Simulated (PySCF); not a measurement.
# B2PLYP/def2-TZVPPD run of KOH (SMILES [OH][K])

What is the vertical electron affinity of KOH at B2PLYP/def2-TZVPPD? The job is set up through a Python script.

The results are computed with PySCF 2.14.0.

9 further runs of the same task are left out: 4 that didn't finish, 5 set aside as unsound or not needed.

### 1 The molecule

The species is KOH (3 atoms), meant as a singlet with charge 0. As SMILES, `[OH][K]`. The coordinates come from a PBE0-D4/def2-TZVP relaxation.

Bond lengths: O1–K2 2.210 Å, O1–H3 0.955 Å. Angles: K2–O1–H3 180.0°.

### 2 The energy at B2PLYP/def2-TZVPPD

job.py

```python
from pyscf import gto, dft, mp

molecule = gto.M(
    atom='''
O   -0.368800   0.046800  -0.196900
K    1.559600  -0.315600   0.819400
H   -1.201800   0.204000  -0.635700
''',
    max_memory=1860,
    charge=0,
    verbose=3,
    basis='def2-tzvppd',
)

ks = dft.RKS(molecule)
ks.xc = '0.53*HF + 0.47*B88, 0.73*LYP'
ks.conv_tol = 1e-10
ks.grids.level = 5
ks.kernel()
if not ks.converged:
    ks = ks.newton().run(ks.mo_coeff, ks.mo_occ)

pt = mp.MP2(ks, frozen=6).run()
e_tot = ks.e_tot + 0.27 * pt.e_corr
print('PT2 part  %.8f' % (0.27 * pt.e_corr))
print('E(%s) = %.9f' % ('B2PLYP', e_tot))
```

Run with:

```bash
$ OMP_NUM_THREADS=1 python job.py
```

The log of the run:

```text
converged SCF energy = -675.468588846897
E(RMP2) = -675.989405577953  E_corr = -0.520816731056516
E(SCS-RMP2) = -675.971956601557  E_corr = -0.503367754660418
PT2 part  -0.14062052
E(B2PLYP) = -675.609209364
```

It took 17 s on 1 thread of Arm Neoverse V1, shared host; peak memory 0.43 GiB.

### 3 The doublet anion at the same level

calc.py

```python
from pyscf import gto, dft, mp

mol = gto.M(
    atom='''
O     -0.696931     0.088439    -0.372087
K      2.947217    -0.596398     1.548442
H     -2.271073     0.385504    -1.201299
''',
    charge=-1,
    unit='bohr',
    basis='def2-tzvppd',
    verbose=3,
    max_memory=1860,
    spin=1,
)

calc0 = dft.UKS(mol)
calc0.xc = '0.53*HF + 0.47*B88, 0.73*LYP'
calc0.grids.level = 5
calc0.conv_tol = 1e-10
calc0.kernel()
if not calc0.converged:
    calc0 = calc0.newton().run(calc0.mo_coeff, calc0.mo_occ)

pt = mp.MP2(calc0, frozen=6).run()
e_final = calc0.e_tot + 0.27 * pt.e_corr
print('PT2 part  %.8f' % (0.27 * pt.e_corr))
print('E = %.10f Eh' % e_final)
```

Run with:

```bash
$ OMP_NUM_THREADS=1 python calc.py
```

The log of the run:

```text
WARN: HOMO -0.068684592599638 >= LUMO -0.0686845925996167

WARN: HOMO 0.117838129267962 >= LUMO 0.117838606373865

converged SCF energy = -675.474116409796  <S^2> = 0.75002038  2S+1 = 2.0000204
E(UMP2) = -676.000732914578  E_corr = -0.526616504781882
E(SCS-UMP2) = -675.982205295458  E_corr = -0.508088885662255
PT2 part  -0.14218646
E = -675.6163028661 Eh
```

Wall time 29 s (1 thread of Arm Neoverse V1, shared host); peak memory 0.46 GiB.

### 4 Summary of results

Level: B2PLYP/def2-TZVPPD, 6 core orbitals frozen.

| quantity | value |
| --- | --- |
| singlet KOH: total energy | -675.60921 Eh |
| singlet KOH: dipole moment (SCF part) | 7.45 D |
| singlet KOH: HOMO energy (SCF part's orbitals) | -6.41 eV |
| singlet KOH: LUMO energy (SCF part's orbitals) | -0.60 eV |
| singlet KOH: HOMO–LUMO gap (SCF part's orbitals) | 5.81 eV |
| doublet anion: total energy | -675.61630 Eh |
| doublet anion: HOMO energy (SCF part's orbitals) (highest over α and β) | 0.53 eV |
| doublet anion: LUMO energy (SCF part's orbitals) (lowest over α and β) | 2.65 eV |
| doublet anion: ⟨S²⟩ | 0.750 |
| vertical electron affinity (to the doublet anion) | 0.193 eV |

What this shows: At fixed nuclei the extra electron is bound by 0.19 eV (4.5 kcal/mol). Mulliken charges (doublet anion) run from -0.98 on O1 to -0.00 on H3; in a basis this large or diffuse they mean little. The HOMO (doublet anion) lies at positive energy, 0.53 eV; only total energies tell whether the electron is bound.
